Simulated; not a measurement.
# W3S2: one candidate structure, part 2 of 3

Where does W3S2 go from the start given, Mg3P2 type (Pn-3m, No. 224)?

DFT PBE, scalar-relativistic, plane waves, PAW.

**3. Rough relaxation on the coarse mesh**

The input, input.yaml:

```yaml
crystal:
  lattice:
    - [5.9136581156, 0.0, 0.0]
    - [0.0, 5.9136581156, 0.0]
    - [0.0, 0.0, 5.9136581156]
  atoms:
    - { symbol: W, position: [0.0, 0.5, 0.5], spin: 0.37 }
    - { symbol: W, position: [0.0, 0.5, 0.0], spin: 0.37 }
    - { symbol: W, position: [0.5, 0.0, 0.5], spin: 0.37 }
    - { symbol: W, position: [0.0, 0.0, 0.5], spin: 0.37 }
    - { symbol: W, position: [0.5, 0.0, 0.0], spin: 0.37 }
    - { symbol: W, position: [0.5, 0.5, 0.0], spin: 0.37 }
    - { symbol: S, position: [0.25, 0.25, 0.25] }
    - { symbol: S, position: [0.25, 0.75, 0.75] }
    - { symbol: S, position: [0.75, 0.75, 0.25] }
    - { symbol: S, position: [0.75, 0.25, 0.75] }
basis:
  ecutwfc: 420
kpoints:
  mp_grid: { grid: [4, 4, 4] }
hamiltonian:
  xc: pbe
scf:
  occupations: { method: gaussian, width: 0.1 }
  lower_state_search: "off"
output:
  forces: true
  stress: true
  eigenvalues: true
  populations: true
magnetization:
  spin_polarized: true
relax:
  adjacent_minimum: "off"
  f_tol: 0.04
  max_steps: 70
  cell: { stress_tol: 0.4 }
```

Run with:

```sh
dft run input.yaml --threads 1 --pin off --max-ram 2560MiB --backend cpu --events-out ev --progress --plain --runs-dir out
```

Standard output:

```text
Warning: RAYON_NUM_THREADS=1 ignored (pool sized by the plan → 1); use --threads N
Engine: dft, x86_64-unknown-linux-gnu
Pseudopotentials: kind: paw
Pseudopotential: W, paw, valence charge 14, recommended cutoff 420 eV (normal), W.paw
Pseudopotential: S, paw, valence charge 6, recommended cutoff 420 eV (normal), S.paw
Functional definition: PBE
  parameter kappa = 0.804
  parameter beta = 0.06672455060314922
  exchange = pbe_x(kappa = kappa, mu = beta*pi^2/3)
  correlation = pbe_c(beta = beta)
Crystal: 10 atoms, lattice volume = 206.809 Å³
Basis set: ecut = 420 eV, 3959 PW (Γ), exchange–correlation on 80×80×80 points (8 copies of the dense FFT grid, shifted against one another)
Bands: 67, of which v1, the nominal top of the filled ones, is band 54 counted from 1 (53 counted from 0)
Symmetry: 48 space group operations
Space group: Pn-3m (ITA 224), of the structure as read, at distance tolerance 5.9e-5 Å
Magnetic group: BNS 224.110 (UNI 1612), of the structure as read, at distance tolerance 5.9e-5 Å
k-points: 10 of 64
Non-local potential: W, projectors of the file, l = 0: 3, l = 1: 2, l = 2: 2, l = 3: 1
Non-local potential: S, projectors of the file, l = 0: 2, l = 1: 2, l = 2: 2
PAW form: soft (Blöchl's): semilocal exchange-correlation on the pseudo side does not see the compensation charge
PAW one-centre angular grid: W, 590 points (default); XC on 64 Gauss nodes
PAW one-centre angular grid: S, 110 points (default); XC on 64 Gauss nodes
Initial density: superposition of atomic densities (chi_scale 0.1, normalization cell)
Starting moments: Σ|m| = 2.22 μB on 6 of 10 sites
Initial wavefunctions: pseudopotential atomic-orbital guess
Functional: x = pbe(κ = 0.804, μ = 0.2195149727645171), c = pbe(β = 0.06672455060314922)
iter 1 solved again at ethr=2.15e-3 eV; its pass at ethr=3.10e-3 eV (dr2=2.32e0 eV) is discarded
SCF iter   1: F=—  HF=-65907.264260 eV  |F-HF|=—  |Δ(HF+E_count)|=         —  Δρ=1.90e-2 (↑1.90e-2 ↓1.70e-2)  dr2=2.34e0  dr2_m=1.34e-1  M=1.409 μB ∫|m|=1.435 μB  β_m=0.30  ethr=2.15e-3  ⟨swp⟩=1.0  Hψ=6733  notcnv=0
preconditioner: auto → Kerker (q_TF=auto, 2.448 Å⁻¹)  [metal: Δε(μ)=0.017 eV  Ē_g=6.310 eV  σ=0.100 eV  W_gap=0.10  n_scr=56 (ndim 8)  ℏωp=20.0 eV  f_vac=0.005  D(μ)=15.77/eV (n_scr^D=178)]
spin=Collinear: Kerker preconditioning applied to the charge; magnetization (m = ρ↑ − ρ↓) channel mixes plain (no charge-response kernel on spin).
SCF iter   2: F=—  HF=-65907.001298 eV  |F-HF|=—  |Δ(HF+E_count)|=   2.63e-1  Δρ=1.39e-2 (↑1.39e-2 ↓1.32e-2)  dr2=1.35e0  dr2_m=7.00e-2  M=1.372 μB ∫|m|=1.404 μB  β_m=0.30  ethr=2.15e-3  ⟨swp⟩=1.4  Hψ=1384  notcnv=0
SCF iter   3: F=—  HF=-65906.728480 eV  |F-HF|=—  |Δ(HF+E_count)|=   2.73e-1  Δρ=7.09e-3 (↑4.24e-3 ↓7.09e-3)  dr2=2.06e-1  dr2_m=3.54e-2  M=1.336 μB ∫|m|=1.372 μB  β_m=0.30  ethr=1.25e-3  ⟨swp⟩=2.6  Hψ=2433  notcnv=0  defer=4
SCF iter   4: F=—  HF=-65906.699156 eV  |F-HF|=—  |Δ(HF+E_count)|=   2.93e-2  Δρ=3.62e-3 (↑3.62e-3 ↓3.17e-3)  dr2=3.75e-2  dr2_m=1.81e-2  M=1.364 μB ∫|m|=1.398 μB  β_m=0.30  ethr=1.91e-4  ⟨swp⟩=2.1  Hψ=2148  notcnv=0  defer=22
SCF iter   5: F=—  HF=-65906.699025 eV  |F-HF|=—  |Δ(HF+E_count)|=   1.31e-4  Δρ=2.71e-3 (↑2.71e-3 ↓2.28e-3)  dr2=1.86e-2  dr2_m=9.21e-3  M=1.373 μB ∫|m|=1.408 μB  β_m=1.00  ethr=3.47e-5  ⟨swp⟩=1.2  Hψ=1291  notcnv=0  defer=22
SCF iter   6: F=—  HF=-65906.706064 eV  |F-HF|=—  |Δ(HF+E_count)|=   7.04e-3  Δρ=6.10e-4 (↑6.10e-4 ↓5.72e-4)  dr2=2.24e-3  dr2_m=2.27e-4  M=1.415 μB ∫|m|=1.456 μB  β_m=1.00  ethr=1.72e-5  ⟨swp⟩=2.0  Hψ=1853  notcnv=0  defer=22
SCF iter   7: F=—  HF=-65906.707900 eV  |F-HF|=—  |Δ(HF+E_count)|=   1.84e-3  Δρ=5.57e-4 (↑4.40e-4 ↓5.57e-4)  dr2=1.10e-3  dr2_m=2.08e-4  M=1.479 μB ∫|m|=1.524 μB  β_m=1.00  ethr=2.08e-6  ⟨swp⟩=2.0  Hψ=1655  notcnv=0  defer=22
SCF iter   8: F=—  HF=-65906.709490 eV  |F-HF|=—  |Δ(HF+E_count)|=   1.59e-3  Δρ=3.45e-4 (↑3.45e-4 ↓3.25e-4)  dr2=8.94e-5  dr2_m=1.83e-4  M=1.544 μB ∫|m|=1.591 μB  β_m=1.00  ethr=1.01e-6  ⟨swp⟩=2.8  Hψ=2466  notcnv=0  defer=22
SCF iter   9: F=—  HF=-65906.709944 eV  |F-HF|=—  |Δ(HF+E_count)|=   4.54e-4  Δρ=3.28e-4 (↑2.83e-4 ↓3.28e-4)  dr2=5.10e-5  dr2_m=1.65e-4  M=1.607 μB ∫|m|=1.657 μB  β_m=1.00  ethr=8.28e-8  ⟨swp⟩=2.3  Hψ=2301  notcnv=0  defer=31
SCF iter  10: F=—  HF=-65906.710356 eV  |F-HF|=—  |Δ(HF+E_count)|=   4.12e-4  Δρ=2.96e-4 (↑2.96e-4 ↓2.67e-4)  dr2=8.05e-6  dr2_m=1.48e-4  M=1.666 μB ∫|m|=1.718 μB  β_m=1.00  ethr=4.72e-8  ⟨swp⟩=3.0  Hψ=2517  notcnv=0  defer=31
SCF iter  11: F=—  HF=-65906.710681 eV  |F-HF|=—  |Δ(HF+E_count)|=   3.24e-4  Δρ=2.89e-4 (↑2.55e-4 ↓2.89e-4)  dr2=1.17e-5  dr2_m=1.39e-4  M=1.725 μB ∫|m|=1.779 μB  β_m=1.00  ethr=7.45e-9  ⟨swp⟩=3.0  Hψ=2866  notcnv=0  defer=32
SCF iter  12: F=—  HF=-65906.710985 eV  |F-HF|=—  |Δ(HF+E_count)|=   3.04e-4  Δρ=2.63e-4 (↑2.63e-4 ↓2.59e-4)  dr2=8.88e-7  dr2_m=1.29e-4  M=1.781 μB ∫|m|=1.837 μB  β_m=1.00  ethr=7.45e-9  ⟨swp⟩=3.0  Hψ=2862  notcnv=0  defer=32
SCF iter  13: F=—  HF=-65906.711276 eV  |F-HF|=—  |Δ(HF+E_count)|=   2.91e-4  Δρ=2.65e-4 (↑2.46e-4 ↓2.65e-4)  dr2=2.49e-6  dr2_m=1.24e-4  M=1.836 μB ∫|m|=1.893 μB  β_m=1.00  ethr=8.23e-10  ⟨swp⟩=4.0  Hψ=3462  notcnv=0  defer=33
SCF iter  14: F=—  HF=-65906.711557 eV  |F-HF|=—  |Δ(HF+E_count)|=   2.81e-4  Δρ=2.53e-4 (↑2.47e-4 ↓2.53e-4)  dr2=4.52e-7  dr2_m=1.18e-4  M=1.890 μB ∫|m|=1.949 μB  β_m=1.00  ethr=8.23e-10  ⟨swp⟩=4.2  Hψ=3513  notcnv=0  defer=35
SCF iter  15: F=—  HF=-65906.711830 eV  |F-HF|=—  |Δ(HF+E_count)|=   2.74e-4  Δρ=2.48e-4 (↑2.48e-4 ↓2.42e-4)  dr2=5.40e-7  dr2_m=1.14e-4  M=1.942 μB ∫|m|=2.003 μB  β_m=1.00  ethr=4.18e-10  ⟨swp⟩=4.2  Hψ=3697  notcnv=0  defer=35
SCF iter  16: F=—  HF=-65906.712098 eV  |F-HF|=—  |Δ(HF+E_count)|=   2.67e-4  Δρ=2.53e-4 (↑2.33e-4 ↓2.53e-4)  dr2=3.42e-6  dr2_m=1.12e-4  M=1.995 μB ∫|m|=2.057 μB  β_m=1.00  ethr=4.18e-10  ⟨swp⟩=4.0  Hψ=3623  notcnv=0  defer=38
SCF iter  17: F=—  HF=-65906.712362 eV  |F-HF|=—  |Δ(HF+E_count)|=   2.64e-4  Δρ=2.58e-4 (↑2.25e-4 ↓2.58e-4)  dr2=8.97e-6  dr2_m=1.10e-4  M=2.048 μB ∫|m|=2.111 μB  β_m=1.00  ethr=4.18e-10  ⟨swp⟩=4.0  Hψ=3661  notcnv=0  defer=38
SCF iter  18: F=—  HF=-65906.712635 eV  |F-HF|=—  |Δ(HF+E_count)|=   2.74e-4  Δρ=2.92e-4 (↑2.06e-4 ↓2.92e-4)  dr2=6.83e-5  dr2_m=1.11e-4  M=2.101 μB ∫|m|=2.165 μB  β_m=1.00  ethr=4.18e-10  ⟨swp⟩=4.0  Hψ=3641  notcnv=0  defer=40
SCF iter  19: F=—  HF=-65906.712884 eV  |F-HF|=—  |Δ(HF+E_count)|=   2.48e-4  Δρ=2.67e-4 (↑2.14e-4 ↓2.67e-4)  dr2=2.62e-5  dr2_m=1.08e-4  M=2.152 μB ∫|m|=2.218 μB  β_m=1.00  ethr=4.18e-10  ⟨swp⟩=4.1  Hψ=3636  notcnv=0  defer=40
SCF iter  20: F=—  HF=-65906.713149 eV  |F-HF|=—  |Δ(HF+E_count)|=   2.66e-4  Δρ=2.92e-4 (↑2.02e-4 ↓2.92e-4)  dr2=8.21e-5  dr2_m=1.08e-4  M=2.204 μB ∫|m|=2.271 μB  β_m=1.00  ethr=4.18e-10  ⟨swp⟩=4.1  Hψ=3603  notcnv=0  defer=40
SCF iter  21: F=—  HF=-65906.713400 eV  |F-HF|=—  |Δ(HF+E_count)|=   2.51e-4  Δρ=2.90e-4 (↑2.01e-4 ↓2.90e-4)  dr2=8.26e-5  dr2_m=1.06e-4  M=2.256 μB ∫|m|=2.324 μB  β_m=1.00  ethr=4.18e-10  ⟨swp⟩=4.0  Hψ=3638  notcnv=0  defer=40
SCF iter  22: F=—  HF=-65906.713656 eV  |F-HF|=—  |Δ(HF+E_count)|=   2.55e-4  Δρ=3.01e-4 (↑1.96e-4 ↓3.01e-4)  dr2=1.21e-4  dr2_m=1.05e-4  M=2.307 μB ∫|m|=2.376 μB  β_m=1.00  ethr=4.18e-10  ⟨swp⟩=4.2  Hψ=3585  notcnv=0  defer=40
SCF iter  23: F=—  HF=-65906.713909 eV  |F-HF|=—  |Δ(HF+E_count)|=   2.53e-4  Δρ=3.12e-4 (↑1.93e-4 ↓3.12e-4)  dr2=1.68e-4  dr2_m=1.03e-4  M=2.358 μB ∫|m|=2.428 μB  β_m=1.00  ethr=4.18e-10  ⟨swp⟩=4.0  Hψ=3602  notcnv=0  defer=40
SCF iter  24: F=—  HF=-65906.714156 eV  |F-HF|=—  |Δ(HF+E_count)|=   2.47e-4  Δρ=3.20e-4 (↑1.91e-4 ↓3.20e-4)  dr2=2.09e-4  dr2_m=1.01e-4  M=2.409 μB ∫|m|=2.480 μB  β_m=1.00  ethr=4.18e-10  ⟨swp⟩=4.1  Hψ=3613  notcnv=0  defer=40
SCF iter  25: F=—  HF=-65906.714389 eV  |F-HF|=—  |Δ(HF+E_count)|=   2.33e-4  Δρ=3.18e-4 (↑1.91e-4 ↓3.18e-4)  dr2=2.20e-4  dr2_m=9.80e-5  M=2.459 μB ∫|m|=2.531 μB  β_m=1.00  ethr=4.18e-10  ⟨swp⟩=4.1  Hψ=3632  notcnv=0  defer=40
SCF iter  26: F=—  HF=-65906.714638 eV  |F-HF|=—  |Δ(HF+E_count)|=   2.50e-4  Δρ=3.40e-4 (↑1.94e-4 ↓3.40e-4)  dr2=3.35e-4  dr2_m=9.55e-5  M=2.508 μB ∫|m|=2.581 μB  β_m=1.00  ethr=4.18e-10  ⟨swp⟩=4.0  Hψ=3601  notcnv=0  defer=40
SCF iter  27: F=—  HF=-65906.714844 eV  |F-HF|=—  |Δ(HF+E_count)|=   2.06e-4  Δρ=3.27e-4 (↑1.88e-4 ↓3.27e-4)  dr2=3.01e-4  dr2_m=9.03e-5  M=2.556 μB ∫|m|=2.629 μB  β_m=1.00  ethr=4.18e-10  ⟨swp⟩=4.0  Hψ=3554  notcnv=0  defer=40
SCF iter  28: F=—  HF=-65906.715072 eV  |F-HF|=—  |Δ(HF+E_count)|=   2.28e-4  Δρ=3.43e-4 (↑1.95e-4 ↓3.43e-4)  dr2=4.11e-4  dr2_m=8.63e-5  M=2.603 μB ∫|m|=2.677 μB  β_m=1.00  ethr=4.18e-10  ⟨swp⟩=4.2  Hψ=3615  notcnv=0  defer=40
SCF iter  29: F=—  HF=-65906.715244 eV  |F-HF|=—  |Δ(HF+E_count)|=   1.71e-4  Δρ=3.20e-4 (↑1.81e-4 ↓3.20e-4)  dr2=3.27e-4  dr2_m=7.93e-5  M=2.647 μB ∫|m|=2.723 μB  β_m=0.30  ethr=4.18e-10  ⟨swp⟩=4.0  Hψ=3554  notcnv=0  defer=40
Mixer restart at iter 29: flushing history
spin-set hold released at iteration 29 (site moments' squared step at or under half its running peak, from the soft ceiling on): the magnetisation degrees of freedom join the quasi-Newton model from the next iteration; the mixer history was flushed
SCF iter  30: F=—  HF=-65906.715278 eV  |F-HF|=—  |Δ(HF+E_count)|=   3.38e-5  Δρ=2.71e-4 (↑1.77e-4 ↓2.71e-4)  dr2=1.37e-4  dr2_m=7.89e-5  M=2.660 μB ∫|m|=2.736 μB  β_m=0.63  ethr=4.18e-10  ⟨swp⟩=3.5  Hψ=3154  notcnv=0  defer=40
SCF iter  31: F=—  HF=-65906.715509 eV  |F-HF|=—  |Δ(HF+E_count)|=   2.31e-4  Δρ=2.04e-4 (↑1.89e-4 ↓2.04e-4)  dr2=1.05e-5  dr2_m=7.21e-5  M=2.718 μB ∫|m|=2.796 μB  β_m=0.39  ethr=4.18e-10  ⟨swp⟩=4.4  Hψ=3887  notcnv=0  defer=40
SCF iter  32: F=—  HF=-65906.715717 eV  |F-HF|=—  |Δ(HF+E_count)|=   2.08e-4  Δρ=1.81e-4 (↑1.76e-4 ↓1.81e-4)  dr2=2.45e-6  dr2_m=6.01e-5  M=2.773 μB ∫|m|=2.852 μB  β_m=0.12  ethr=4.18e-10  ⟨swp⟩=4.2  Hψ=3808  notcnv=0  defer=40
SCF iter  33: F=—  HF=-65906.715889 eV  |F-HF|=—  |Δ(HF+E_count)|=   1.73e-4  Δρ=1.64e-4 (↑1.64e-4 ↓1.64e-4)  dr2=6.32e-7  dr2_m=5.09e-5  M=2.823 μB ∫|m|=2.903 μB  β_m=0.24  ethr=4.18e-10  ⟨swp⟩=4.0  Hψ=3688  notcnv=0  defer=40
SCF iter  34: F=—  HF=-65906.716222 eV  |F-HF|=—  |Δ(HF+E_count)|=   3.33e-4  Δρ=1.21e-4 (↑1.14e-4 ↓1.21e-4)  dr2=4.78e-6  dr2_m=2.53e-5  M=2.934 μB ∫|m|=3.017 μB  β_m=0.98  ethr=4.18e-10  ⟨swp⟩=4.5  Hψ=4063  notcnv=0  defer=40
SCF iter  35: F=—  HF=-65906.716536 eV  |F-HF|=—  |Δ(HF+E_count)|=   3.13e-4  Δρ=2.24e-5 (↑2.24e-5 ↓1.81e-5)  dr2=4.37e-6  dr2_m=4.00e-7  M=3.134 μB ∫|m|=3.222 μB  β_m=0.99  ethr=4.18e-10  ⟨swp⟩=5.0  Hψ=4684  notcnv=0  defer=40
SCF iter  36: F=—  HF=-65906.716540 eV  |F-HF|=—  |Δ(HF+E_count)|=   4.64e-6  Δρ=6.89e-6 (↑6.89e-6 ↓6.53e-6)  dr2=6.18e-7  dr2_m=3.22e-8  M=3.156 μB ∫|m|=3.244 μB  β_m=0.99  ethr=4.18e-10  ⟨swp⟩=3.2  Hψ=2991  notcnv=0  defer=41
iter 37 did not close the SCF: its close was put off until two iterations running show no level that it waits for move by more than its bar (scf_convergence_deferred on its scf_iter line)
SCF iter  37: F=-65906.716541 eV  HF=-65906.716541 eV  |F-HF|=7.57e-8  |Δ(HF+E_count)|=   3.96e-7  Δρ=2.14e-6 (↑1.84e-6 ↓2.14e-6)  dr2=5.51e-8  dr2_m=5.45e-10  M=3.163 μB ∫|m|=3.252 μB  β_m=1.00  ethr=9.26e-11  ⟨swp⟩=9.0  Hψ=6452  notcnv=0
iter 38 did not close the SCF: its close was put off until two iterations running show no level that it waits for move by more than its bar (scf_convergence_deferred on its scf_iter line)
SCF iter  38: F=-65906.716541 eV  HF=-65906.716541 eV  |F-HF|=8.09e-9  |Δ(HF+E_count)|=   8.79e-8  Δρ=7.55e-7 (↑7.18e-7 ↓7.55e-7)  dr2=4.61e-9  dr2_m=4.95e-10  M=3.163 μB ∫|m|=3.252 μB  β_m=1.00  ethr=5.10e-11  ⟨swp⟩=2.0  Hψ=4121  notcnv=0
SCF iter  39: F=-65906.716541 eV  HF=-65906.716541 eV  |F-HF|=9.75e-10  |Δ(HF+E_count)|=   9.59e-9  Δρ=4.68e-7 (↑4.49e-7 ↓4.68e-7)  dr2=4.86e-10  dr2_m=3.28e-10  M=3.161 μB ∫|m|=3.250 μB  ethr=4.27e-12  ⟨swp⟩=1.8  Hψ=4354  notcnv=0
SCF 1 converged in 39 iterations: F = -65906.716541 eV  dr2 = 4.86e-10
relax step   1: F+E_penalty+E_count = -65906.71654091 eV  Δ(F+E_penalty+E_count) = +0.000e0 eV  max|allowed force component| = 7.517e-18 eV/Å  Δτ_max = 0.0000 Å  P = -19.093 GPa  Ω = 206.809 Å³  (39 SCF iters, dr2 threshold 1.00e-7 eV, accepted)
[... 30 lines left out ...]
relax step   2: F+E_penalty+E_count = -65908.84054878 eV  Δ(F+E_penalty+E_count) = -2.124e0 eV  max|allowed force component| = 1.978e-17 eV/Å  Δτ_max = 0.0000 Å  P = -1.039 GPa  Ω = 178.013 Å³  energy of the carried Pulay correction = +5.690e-3 eV  (15 SCF iters, dr2 threshold 1.00e-6 eV, accepted)
[... 25 lines left out ...]
relax step   4: F+E_penalty+E_count = -65908.84409618 eV  Δ(F+E_penalty+E_count) = -4.157e-4 eV  max|allowed force component| = 1.819e-17 eV/Å  Δτ_max = 0.0000 Å  P = -0.004 GPa  Ω = 176.996 Å³  energy of the carried Pulay correction = +5.907e-3 eV  (5 SCF iters, dr2 threshold 4.18e-7 eV, accepted)
[... 22 lines left out ...]
relax step   5: F+E_penalty+E_count = -65908.83909643 eV  Δ(F+E_penalty+E_count) = +5.000e-3 eV  max|allowed force component| = 1.823e-17 eV/Å  Δτ_max = 0.0000 Å  P = -0.016 GPa  Ω = 176.996 Å³  stress off target by 1.62e-2 GPa  SCF on the basis re-selected at this cell (its energy is not comparable with the rows above)  (10 SCF iters)
[... 1 line left out ...]
SCF converged after 10 iterations
Magnetization: 0.0005 μB (54.0002 up, 53.9998 down)
Absolute magnetization: 0.0005 μB (∫|ρ↑−ρ↓|, with the PAW one-centre terms)
Spin contamination: 0.0000 ħ² per cell (⟨S²⟩ above its minimum at these occupations)
Per-site moments (μB) at R_I (Å): [(4.807425381816022e-5, 1.002872945251781), (4.8074253818184977e-5, 1.0028729452517808), (4.807425381812464e-5, 1.002872945251781), (4.8074253818066046e-5, 1.0028729452517808), (4.807425381810631e-5, 1.0028729452517808), (4.807425381821008e-5, 1.002872945251781), (3.644373899135119e-6, 1.0028729452517813), (3.644373899113912e-6, 1.0028729452517808), (3.6443738991109843e-6, 1.0028729452517808), (3.644373899052682e-6, 1.0028729452517808)]
Free energy (F): -65908.839096 eV
Harris-Foulkes:  -65908.839096 eV  (|F-HF|=2.91e-11)
Internal energy: -65908.755067 eV  (E = F + TS)
E sigma→0 (E₀):  -65908.797082 eV
Entropy (-TS):   -0.084029 eV (-8.403 meV/atom)
Fermi energy:    15.569738 eV
--- Per-component energies (eV) ---
  E_band       = -914.379806
  E_kinetic    = 3159.982137
  E_local      = -6370.479476  (includes V_loc(G=0)·N_el)
  E_nonlocal   = 125.857729
  E_hartree    = 2366.468349
  E_xc         = -1990.811264
  E_vxc        = -1784.615755  (∫ρ·V_xc dr)
  E_paw        = -53782.282983  (= ΣΔE_a)
  E_vpaw       = -778.060437  (= ΣTr[D̂ρ^β])
  E_aug_tail   = -0.000371  (compensation charges beyond the density's cutoff)
  E_ewald      = -9417.489188
  E_smearing   = -0.084029  (= −TS)
  E_closure    = 0.000000  (closes the sum)
  Σ components = -65908.839096   (vs F -65908.839096, Δ=0.00e0)
--- Forces (eV/Å), atoms counted from 1 ---
  atom   1  W      0.00000000     0.00000000    -0.00000000
  atom   2  W     -0.00000000     0.00000000     0.00000000
  atom   3  W      0.00000000    -0.00000000    -0.00000000
  atom   4  W      0.00000000    -0.00000000    -0.00000000
  atom   5  W     -0.00000000    -0.00000000     0.00000000
  atom   6  W     -0.00000000     0.00000000     0.00000000
  atom   7  S     -0.00000000     0.00000000    -0.00000000
  atom   8  S     -0.00000000     0.00000000    -0.00000000
  atom   9  S      0.00000000    -0.00000000    -0.00000000
  atom  10  S     -0.00000000     0.00000000     0.00000000
  max |Σ_I F_I| component: 3.18e-18 eV/Å
--- Stress (GPa, compression-positive) ---
       -0.016175      -0.000000      -0.000000
       -0.000000      -0.016175       0.000000
       -0.000000       0.000000      -0.016175
  P = ⅓ Tr σ = -0.0162 GPa (-0.162 kbar)
--- Band table (eV; the first three rows and the last of 20) ---
[... 4 lines left out ...]
--- Relaxed structure (4 steps of the walk, 4 accepted, 1 SCFs on fresh bases) ---
  F+E_penalty+E_count = -65908.83909643 eV   max|allowed force component| = 1.823e-17 eV/Å   (the final SCF, on the basis selected at the relaxed cell)
  cell:  # Å, volume = 176.9962 Å³
    - [5.614632386948932, 5.135813185032629e-34, -2.0543252740130515e-33]
    - [2.8246972517679458e-33, 5.614632386948932, 2.728400754548584e-34]
    - [-2.0543252740130515e-33, 2.728400754548584e-34, 5.614632386948932]
  atoms:
    - { symbol: W, position: [-3.7684994720788393e-34, 0.5, 0.5] }
    - { symbol: W, position: [-4.609826266043418e-34, 0.5, 4.435836153360119e-34] }
    - { symbol: W, position: [0.5, -3.8910436598703595e-35, 0.5] }
    - { symbol: W, position: [-3.5242433060891233e-34, 1.6124392164286955e-34, 0.5] }
    - { symbol: W, position: [0.5, 8.101255600874742e-35, -4.737339858253674e-34] }
    - { symbol: W, position: [0.5, 0.5, -1.0463577944090717e-34] }
    - { symbol: S, position: [0.25, 0.25, 0.25] }
    - { symbol: S, position: [0.25, 0.7500000000000001, 0.7500000000000001] }
    - { symbol: S, position: [0.7500000000000001, 0.7500000000000001, 0.25] }
    - { symbol: S, position: [0.7500000000000001, 0.25, 0.7500000000000001] }
--- Löwdin populations: 10 sites ---
  site symbol       q [e]    m [muB]
     0      W     13.8889     0.0001
     1      W     13.8889     0.0001
     2      W     13.8889     0.0001
     3      W     13.8889     0.0001
     4      W     13.8889     0.0001
     5      W     13.8889     0.0001
     6      S      5.8580    -0.0000
     7      S      5.8580    -0.0000
     8      S      5.8580    -0.0000
     9      S      5.8580    -0.0000
  spilling = 0.011433 (of n_electrons = 108.000000)
```

Wall time 3.9 min (1 thread of Intel Xeon Platinum 8488C (Sapphire Rapids), shared host); peak memory 0.64 GiB.

The steps of the relaxation:

| step | E - E(step 1) (eV/cell) | largest force component (eV/Å) | pressure (GPa) | volume (Å³) |
| --- | --- | --- | --- | --- |
| 1 | 0.0000 | 0.0000 | -19.09 | 206.81 |
| 2 | -2.1240 | 0.0000 | -1.04 | 178.01 |
| 3 | -2.1271 | 0.0000 | 0.41 | 176.60 |
| 4 | -2.1276 | 0.0000 | 0.00 | 177.00 |
| 5 | -2.1226 | 0.0000 | -0.02 | 177.00 |

Step 1 is the start. Step 5 repeats the geometry before it on a plane-wave basis chosen anew for that cell, so its energy need not be comparable with the rows above.

|  | before | after | change |
| --- | --- | --- | --- |
| a (Å) | 5.914 | 5.615 | -5.1 % |
| b (Å) | 5.914 | 5.615 | -5.1 % |
| c (Å) | 5.914 | 5.615 | -5.1 % |
| volume (Å³/atom) | 20.68 | 17.70 | -14.4 % |
| shortest distance (Å) | 2.561 | 2.431 | -5.1 % |
| space group (0.01 Å) | Pn-3m | Pn-3m | same |

The run keeps the 48 symmetry operations of the start, so it could not have lowered the symmetry.

By site:

```csv
atom,Löwdin electrons
W1,13.89
W2,13.89
W3,13.89
W4,13.89
W5,13.89
W6,13.89
S7,5.86
S8,5.86
S9,5.86
S10,5.86
```

The Löwdin counts miss 1.24 of the 108 electrons, which the atomic orbitals do not span, so they are no charges.

(Continued in part 3 of 3.)
